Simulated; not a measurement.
# WC3: one candidate of a structure search, part 3 of 3

The task: take a trial cell of WC3 to zero force and stress.

DFT PBE, scalar-relativistic, plane waves, PAW. Earlier steps stand in the parts before.

## (6) Outcome

The summary covers parts 1 to 3. Changes of volume or cell count from the first structure of part 1.

| quantity | value |
| --- | --- |
| symmetry at the end (tolerance 0.05 Å) | space group P6mm (No. 183) |
| conventional cell | a = 2.548 Å, b = 2.548 Å, c = 10.484 Å, α = 90.00°, β = 90.00°, γ = 120.00° |
| volume | 14.74 Å³/atom |
| energy over the elements | +1.65 eV/atom |
| gap on the mesh | none (metal) |

The space group P6mm (No. 183) is kept, and the volume per atom grows by 18.4 % from the first guess. The formation energy is positive, so the separate elements lie lower. No finished test with a distortion of lower symmetry is shown, so the end may be a saddle point. The runs treat W without spin-orbit coupling. Layers here are held mostly by dispersion, which this level lacks, so their spacing and the stiffness across them are unreliable there.

Run times: 4 of the runs behind this (inputs of 4 atoms) needed 1.7 s to 4.7 min of wall time each, on one thread of Arm Neoverse V2. Among them: PBE single point, 1.7 s; PBE cell relaxation (2 runs), 58 s to 4.7 min each. This isn't a like-for-like benchmark. The hosts were shared, so the times are rough. The program was a development build.
